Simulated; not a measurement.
# H started in the widest void in zincblende SnC, 65 atoms, charge −1, part 2 of 2

PAW. The steps go on from the part before.

### Step 4. The band

The input, in.yaml:

```yaml
crystal:
  lattice:
    - [10.067962, 0.000000, 0.000000]
    - [0.000000, 10.067962, 0.000000]
    - [0.000000, 0.000000, 10.067962]
  atoms:
    - { symbol: Sn, position: [0.997142, 0.996894, 0.998651] }
    - { symbol: Sn, position: [0.997834, 0.997580, 0.498490] }
    - { symbol: Sn, position: [0.999440, 0.497388, 0.998570] }
    - { symbol: Sn, position: [0.997448, 0.497394, 0.499163] }
    - { symbol: Sn, position: [0.497643, 0.999190, 0.998569] }
    - { symbol: Sn, position: [0.497647, 0.997190, 0.499168] }
    - { symbol: Sn, position: [0.501986, 0.501730, 0.994595] }
    - { symbol: Sn, position: [0.497968, 0.497717, 0.497250] }
    - { symbol: Sn, position: [0.248442, 0.248194, 0.998909] }
    - { symbol: Sn, position: [0.247997, 0.247743, 0.498694] }
    - { symbol: Sn, position: [0.246063, 0.747756, 0.998708] }
    - { symbol: Sn, position: [0.248444, 0.747948, 0.499141] }
    - { symbol: Sn, position: [0.748007, 0.245818, 0.998708] }
    - { symbol: Sn, position: [0.748207, 0.248187, 0.499134] }
    - { symbol: Sn, position: [0.743462, 0.743195, 0.994157] }
    - { symbol: Sn, position: [0.748006, 0.747757, 0.496762] }
    - { symbol: Sn, position: [0.247792, 0.997582, 0.248537] }
    - { symbol: Sn, position: [0.248470, 0.997186, 0.748339] }
    - { symbol: Sn, position: [0.248473, 0.497395, 0.248145] }
    - { symbol: Sn, position: [0.246549, 0.497716, 0.748668] }
    - { symbol: Sn, position: [0.747951, 0.996889, 0.247846] }
    - { symbol: Sn, position: [0.747870, 0.999190, 0.748338] }
    - { symbol: Sn, position: [0.747866, 0.497390, 0.250145] }
    - { symbol: Sn, position: [0.743913, 0.501715, 0.752657] }
    - { symbol: Sn, position: [0.997835, 0.247542, 0.248535] }
    - { symbol: Sn, position: [0.997447, 0.248209, 0.748340] }
    - { symbol: Sn, position: [0.997141, 0.747698, 0.247848] }
    - { symbol: Sn, position: [0.999438, 0.747616, 0.748336] }
    - { symbol: Sn, position: [0.497648, 0.248221, 0.248148] }
    - { symbol: Sn, position: [0.497969, 0.246304, 0.748666] }
    - { symbol: Sn, position: [0.497646, 0.747613, 0.250145] }
    - { symbol: Sn, position: [0.502001, 0.743633, 0.752680] }
    - { symbol: C, position: [0.122696, 0.122450, 0.123323] }
    - { symbol: C, position: [0.122836, 0.122571, 0.623508] }
    - { symbol: C, position: [0.122745, 0.622554, 0.124689] }
    - { symbol: C, position: [0.123015, 0.622681, 0.622343] }
    - { symbol: C, position: [0.622797, 0.122496, 0.124688] }
    - { symbol: C, position: [0.622930, 0.122767, 0.622344] }
    - { symbol: C, position: [0.622544, 0.622289, 0.129705] }
    - { symbol: C, position: [0.623224, 0.622975, 0.617651] }
    - { symbol: C, position: [0.374176, 0.373920, 0.122486] }
    - { symbol: C, position: [0.373119, 0.372861, 0.623820] }
    - { symbol: C, position: [0.372804, 0.872438, 0.123367] }
    - { symbol: C, position: [0.374184, 0.871531, 0.624888] }
    - { symbol: C, position: [0.872687, 0.372547, 0.123385] }
    - { symbol: C, position: [0.871801, 0.373912, 0.624866] }
    - { symbol: C, position: [0.871194, 0.870932, 0.121879] }
    - { symbol: C, position: [0.872682, 0.872436, 0.623502] }
    - { symbol: C, position: [0.372810, 0.122578, 0.373530] }
    - { symbol: C, position: [0.371638, 0.122761, 0.873634] }
    - { symbol: C, position: [0.371637, 0.622683, 0.373713] }
    - { symbol: C, position: [0.366943, 0.622968, 0.873938] }
    - { symbol: C, position: [0.872630, 0.122447, 0.373391] }
    - { symbol: C, position: [0.873987, 0.122497, 0.873502] }
    - { symbol: C, position: [0.874001, 0.622544, 0.373444] }
    - { symbol: C, position: [0.879008, 0.622281, 0.873243] }
    - { symbol: C, position: [0.122832, 0.372553, 0.373524] }
    - { symbol: C, position: [0.123017, 0.371384, 0.873637] }
    - { symbol: C, position: [0.122695, 0.872375, 0.373395] }
    - { symbol: C, position: [0.122753, 0.873737, 0.873501] }
    - { symbol: C, position: [0.622935, 0.371386, 0.373718] }
    - { symbol: C, position: [0.623218, 0.366701, 0.873927] }
    - { symbol: C, position: [0.622794, 0.873747, 0.373451] }
    - { symbol: C, position: [0.622534, 0.878762, 0.873237] }
    - { symbol: H, position: [0.622778, 0.622561, 0.873512] }
  symmetry: { detect: false }
kpoints:
  mp_grid: { grid: [1, 1, 1], shift: [0.25, 0.25, 0.25] }
hamiltonian:
  xc: pbesol
total_charge: -1
scf:
  occupations: { method: fermi_dirac, width: 0.01 }
neb:
  images: 5
  f_tol: 0.06
  max_iterations: 90
  relax_end_points: true
  final_atoms:
    - { symbol: Sn, position: [0.997142, 0.996894, 0.998651] }
    - { symbol: Sn, position: [0.997834, 0.997580, 0.498490] }
    - { symbol: Sn, position: [0.999440, 0.497388, 0.998570] }
    - { symbol: Sn, position: [0.997448, 0.497394, 0.499163] }
    - { symbol: Sn, position: [0.497643, 0.999190, 0.998569] }
    - { symbol: Sn, position: [0.497647, 0.997190, 0.499168] }
    - { symbol: Sn, position: [0.501986, 0.501730, 0.994595] }
    - { symbol: Sn, position: [0.497968, 0.497717, 0.497250] }
    - { symbol: Sn, position: [0.248442, 0.248194, 0.998909] }
    - { symbol: Sn, position: [0.247997, 0.247743, 0.498694] }
    - { symbol: Sn, position: [0.246063, 0.747756, 0.998708] }
    - { symbol: Sn, position: [0.248444, 0.747948, 0.499141] }
    - { symbol: Sn, position: [0.748007, 0.245818, 0.998708] }
    - { symbol: Sn, position: [0.748207, 0.248187, 0.499134] }
    - { symbol: Sn, position: [0.743462, 0.743195, 0.994157] }
    - { symbol: Sn, position: [0.748006, 0.747757, 0.496762] }
    - { symbol: Sn, position: [0.247792, 0.997582, 0.248537] }
    - { symbol: Sn, position: [0.248470, 0.997186, 0.748339] }
    - { symbol: Sn, position: [0.248473, 0.497395, 0.248145] }
    - { symbol: Sn, position: [0.246549, 0.497716, 0.748668] }
    - { symbol: Sn, position: [0.747951, 0.996889, 0.247846] }
    - { symbol: Sn, position: [0.747870, 0.999190, 0.748338] }
    - { symbol: Sn, position: [0.747866, 0.497390, 0.250145] }
    - { symbol: Sn, position: [0.743913, 0.501715, 0.752657] }
    - { symbol: Sn, position: [0.997835, 0.247542, 0.248535] }
    - { symbol: Sn, position: [0.997447, 0.248209, 0.748340] }
    - { symbol: Sn, position: [0.997141, 0.747698, 0.247848] }
    - { symbol: Sn, position: [0.999438, 0.747616, 0.748336] }
    - { symbol: Sn, position: [0.497648, 0.248221, 0.248148] }
    - { symbol: Sn, position: [0.497969, 0.246304, 0.748666] }
    - { symbol: Sn, position: [0.497646, 0.747613, 0.250145] }
    - { symbol: Sn, position: [0.502001, 0.743633, 0.752680] }
    - { symbol: C, position: [0.122696, 0.122450, 0.123323] }
    - { symbol: C, position: [0.122836, 0.122571, 0.623508] }
    - { symbol: C, position: [0.122745, 0.622554, 0.124689] }
    - { symbol: C, position: [0.123015, 0.622681, 0.622343] }
    - { symbol: C, position: [0.622797, 0.122496, 0.124688] }
    - { symbol: C, position: [0.622930, 0.122767, 0.622344] }
    - { symbol: C, position: [0.622544, 0.622289, 0.129705] }
    - { symbol: C, position: [0.623224, 0.622975, 0.617651] }
    - { symbol: C, position: [0.374176, 0.373920, 0.122486] }
    - { symbol: C, position: [0.373119, 0.372861, 0.623820] }
    - { symbol: C, position: [0.372804, 0.872438, 0.123367] }
    - { symbol: C, position: [0.374184, 0.871531, 0.624888] }
    - { symbol: C, position: [0.872687, 0.372547, 0.123385] }
    - { symbol: C, position: [0.871801, 0.373912, 0.624866] }
    - { symbol: C, position: [0.871194, 0.870932, 0.121879] }
    - { symbol: C, position: [0.872682, 0.872436, 0.623502] }
    - { symbol: C, position: [0.372810, 0.122578, 0.373530] }
    - { symbol: C, position: [0.371638, 0.122761, 0.873634] }
    - { symbol: C, position: [0.371637, 0.622683, 0.373713] }
    - { symbol: C, position: [0.366943, 0.622968, 0.873938] }
    - { symbol: C, position: [0.872630, 0.122447, 0.373391] }
    - { symbol: C, position: [0.873987, 0.122497, 0.873502] }
    - { symbol: C, position: [0.874001, 0.622544, 0.373444] }
    - { symbol: C, position: [0.879008, 0.622281, 0.873243] }
    - { symbol: C, position: [0.122832, 0.372553, 0.373524] }
    - { symbol: C, position: [0.123017, 0.371384, 0.873637] }
    - { symbol: C, position: [0.122695, 0.872375, 0.373395] }
    - { symbol: C, position: [0.122753, 0.873737, 0.873501] }
    - { symbol: C, position: [0.622935, 0.371386, 0.373718] }
    - { symbol: C, position: [0.623218, 0.366701, 0.873927] }
    - { symbol: C, position: [0.622794, 0.873747, 0.373451] }
    - { symbol: C, position: [0.622534, 0.878762, 0.873237] }
    - { symbol: H, position: [0.747778, 0.747561, 0.748512] }
```

Command:

```
$ dft run in.yaml --threads 8 --pin off --max-ram 118750MiB --runs-dir r --events-out ev --progress --plain --backend cuda --devices 0, --max-vram 170GiB
```

From the report of the run (the log itself wasn't saved):

| item | value |
| --- | --- |
| plane waves | 20005 |
| k points | 1 |
| bands | 354 |
| electrons | 578 |
| SCF iterations of the last step | 6 |
| free energy (eV) | -198238.2385 |
| E at zero smearing (eV) | -198238.2385 |
| Fermi energy (eV) | 12.236 |
| largest force (eV/Å) | 0.048 on atom 65 |

It took 34 s on 1 × NVIDIA GB200 with 8 threads of Arm Neoverse-V2, shared host; peak host memory 2.6 GiB.

The converged band, image by image:

| image | path (Å) | energy (eV) | H65: x | y | z (Å) |
| --- | --- | --- | --- | --- | --- |
| 0 | 0.00 | 0.000 | 6.270 | 6.267 | 8.794 |
| 1 | 0.61 | 0.470 | 6.609 | 6.607 | 8.497 |
| 2 | 1.21 | 1.258 | 6.968 | 6.966 | 8.191 |
| 3 | 1.82 | 1.610 | 7.343 | 7.342 | 7.927 |
| 4 | 2.60 | 1.310 | 7.857 | 7.855 | 7.993 |
| 5 | 3.38 | 0.609 | 8.329 | 8.327 | 8.370 |
| 6 | 4.17 | 0.000 | 8.767 | 8.765 | 8.774 |

At the highest image the nearest atoms to H65 are Sn15 at 2.00 Å, C64 at 2.19 Å, C56 at 2.19 Å, Sn32 at 2.32 Å, Sn24 at 2.32 Å.

The barrier read from these images is 1.61 eV, at the single k point (¼, ¼, ¼) in a cell of 65 atoms; the order of the top was left open.

### Step 5. Single point with HSE06

The input, in.yaml:

```yaml
crystal:
  lattice:
    - [10.067962, 0.000000, 0.000000]
    - [0.000000, 10.067962, 0.000000]
    - [0.000000, 0.000000, 10.067962]
  atoms:
    - { symbol: Sn, position: [0.996848, 0.996592, 0.998517] }
    - { symbol: Sn, position: [0.995110, 0.994855, 0.500232] }
    - { symbol: Sn, position: [0.006098, 0.489741, 0.003110] }
    - { symbol: Sn, position: [0.997293, 0.497080, 0.498747] }
    - { symbol: Sn, position: [0.490000, 0.005835, 0.003106] }
    - { symbol: Sn, position: [0.497335, 0.997038, 0.498746] }
    - { symbol: Sn, position: [0.497022, 0.496767, 0.998720] }
    - { symbol: Sn, position: [0.495503, 0.495249, 0.495088] }
    - { symbol: Sn, position: [0.246915, 0.246656, 0.999420] }
    - { symbol: Sn, position: [0.246270, 0.246014, 0.499833] }
    - { symbol: Sn, position: [0.247986, 0.747301, 0.999045] }
    - { symbol: Sn, position: [0.247885, 0.747233, 0.498691] }
    - { symbol: Sn, position: [0.747557, 0.247731, 0.999045] }
    - { symbol: Sn, position: [0.747490, 0.247631, 0.498692] }
    - { symbol: Sn, position: [0.746237, 0.745983, 0.984777] }
    - { symbol: Sn, position: [0.745813, 0.745558, 0.499964] }
    - { symbol: Sn, position: [0.245406, 0.996647, 0.250812] }
    - { symbol: Sn, position: [0.247353, 0.996865, 0.749017] }
    - { symbol: Sn, position: [0.248116, 0.497040, 0.250157] }
    - { symbol: Sn, position: [0.248423, 0.497392, 0.748792] }
    - { symbol: Sn, position: [0.747106, 0.995668, 0.246726] }
    - { symbol: Sn, position: [0.743672, 0.995576, 0.751392] }
    - { symbol: Sn, position: [0.748005, 0.498191, 0.246346] }
    - { symbol: Sn, position: [0.749042, 0.502479, 0.750126] }
    - { symbol: Sn, position: [0.996904, 0.245150, 0.250812] }
    - { symbol: Sn, position: [0.997121, 0.247098, 0.749017] }
    - { symbol: Sn, position: [0.995925, 0.746850, 0.246727] }
    - { symbol: Sn, position: [0.995832, 0.743414, 0.751395] }
    - { symbol: Sn, position: [0.497297, 0.247860, 0.250156] }
    - { symbol: Sn, position: [0.497649, 0.248169, 0.748791] }
    - { symbol: Sn, position: [0.498447, 0.747749, 0.246345] }
    - { symbol: Sn, position: [0.502724, 0.748787, 0.750124] }
    - { symbol: C, position: [0.121634, 0.121378, 0.124382] }
    - { symbol: C, position: [0.120972, 0.120716, 0.623833] }
    - { symbol: C, position: [0.125012, 0.621854, 0.126315] }
    - { symbol: C, position: [0.122908, 0.621953, 0.623296] }
    - { symbol: C, position: [0.622110, 0.124754, 0.126312] }
    - { symbol: C, position: [0.622210, 0.122653, 0.623296] }
    - { symbol: C, position: [0.623524, 0.623268, 0.119539] }
    - { symbol: C, position: [0.617657, 0.617405, 0.618163] }
    - { symbol: C, position: [0.371979, 0.371722, 0.124552] }
    - { symbol: C, position: [0.371754, 0.371499, 0.622719] }
    - { symbol: C, position: [0.370129, 0.873752, 0.125759] }
    - { symbol: C, position: [0.372795, 0.871966, 0.624055] }
    - { symbol: C, position: [0.874009, 0.369873, 0.125760] }
    - { symbol: C, position: [0.872220, 0.372543, 0.624058] }
    - { symbol: C, position: [0.870230, 0.869974, 0.119638] }
    - { symbol: C, position: [0.870505, 0.870248, 0.626293] }
    - { symbol: C, position: [0.371662, 0.122124, 0.374226] }
    - { symbol: C, position: [0.369166, 0.125949, 0.873099] }
    - { symbol: C, position: [0.372592, 0.623236, 0.371949] }
    - { symbol: C, position: [0.373619, 0.622911, 0.873410] }
    - { symbol: C, position: [0.871296, 0.120048, 0.374472] }
    - { symbol: C, position: [0.871742, 0.121997, 0.873652] }
    - { symbol: C, position: [0.872078, 0.622163, 0.373373] }
    - { symbol: C, position: [0.885694, 0.610169, 0.881085] }
    - { symbol: C, position: [0.122380, 0.371406, 0.374226] }
    - { symbol: C, position: [0.126208, 0.368907, 0.873100] }
    - { symbol: C, position: [0.120303, 0.871041, 0.374472] }
    - { symbol: C, position: [0.122252, 0.871486, 0.873653] }
    - { symbol: C, position: [0.623490, 0.372337, 0.371949] }
    - { symbol: C, position: [0.623168, 0.373366, 0.873409] }
    - { symbol: C, position: [0.622419, 0.871822, 0.373373] }
    - { symbol: C, position: [0.610426, 0.885433, 0.881077] }
    - { symbol: H, position: [0.729360, 0.729254, 0.787319] }
  symmetry: { detect: false }
kpoints:
  mp_grid: { grid: [1, 1, 1], shift: [0.25, 0.25, 0.25] }
hamiltonian:
  xc: hse06
total_charge: -1
scf:
  occupations: { method: fermi_dirac, width: 0.01 }
output:
  forces: true
  eigenvalues: true
  populations: true
  charged_corrections: { epsilon: 9 }
  eigenstates: { kpoints: [[0.25, 0.25, 0.25]], e_range: [-6.0, 6.0], localisation: true }
```

Command:

```
$ dft run in.yaml --threads 8 --pin off --max-ram 118750MiB --runs-dir r --events-out ev --progress --plain --backend cuda --devices 0, --max-vram 170GiB
```

The log of this run was not kept. Its report gave:

| item | value |
| --- | --- |
| plane waves | 20005 |
| k points | 1 |
| bands | 354 |
| electrons | 578 |
| SCF iterations | 22 |
| outer exchange loops | 2 |
| free energy (eV) | -200887.1913 |
| E at zero smearing (eV) | -200887.1913 |
| Fermi energy (eV) | 12.335 |
| largest force (eV/Å) | 0.179 on atom 64 |
| monopole term (eV) | 0.225 |

It took 18 s on 1 × NVIDIA GB200 with 8 threads of Arm Neoverse-V2, shared host; peak host memory 3.6 GiB.

Spacing of the frontier levels at the single k point (¼, ¼, ¼): 1.71 eV (11.478 to 13.192 eV).

The states next to the gap (eigenstates.tsv), from the top filled level:

| level (eV) | spin | filling | atoms sharing it | main element | its share | largest atom |
| --- | --- | --- | --- | --- | --- | --- |
| 0.00 | both | 2.00 | 7.0 | C | 0.46 | H65 (0.33) |
| 1.71 | both | 0.00 | 62.3 | Sn | 0.57 | – |
| 1.75 | both | 0.00 | 61.6 | Sn | 0.59 | – |
| 1.77 | both | 0.00 | 54.9 | Sn | 0.50 | – |
| 1.87 | both | 0.00 | 51.9 | Sn | 0.49 | – |

### Step 6. Results

What follows sums up all 2 parts.

| level | time | top filled to lowest empty (eV) |
| --- | --- | --- |
| PBEsol, relaxation | 9.8 s (GPU) | 1.99 |
| HSE06 | 20 s (GPU) | 2.90 |
| HSE06, at the band's top | 18 s (GPU) | 1.71 |

| quantity | value |
| --- | --- |
| relaxation | 13 recorded steps, 2.40 eV gained |
| largest shift | 2.21 Å (H65) |
| barrier forwards, backwards | 1.61, 1.61 eV |
| jump | H by 3.53 Å |
| band iterations | 11 |
| top less start by HSE06 | 1.83 eV |

**In words.** The relaxation lowers the energy by 2.40 eV; the largest shift is 2.21 Å (H65). The PBEsol barrier is 1.61 eV forwards and 1.61 eV back, about 62 times kT at 300 K, without charge corrections. The cell's size and k points aren't converged for it. The program's check left the order of the top open. On the same two geometries HSE06 gives 1.83 eV. At the same k points, PBEsol gives a spacing 0.91 eV smaller than the 2.90 eV of HSE06. In a defect cell this spacing can involve defect levels, so it need not be the gap. No spin–orbit coupling is included; with elements this heavy it would shift the edges.
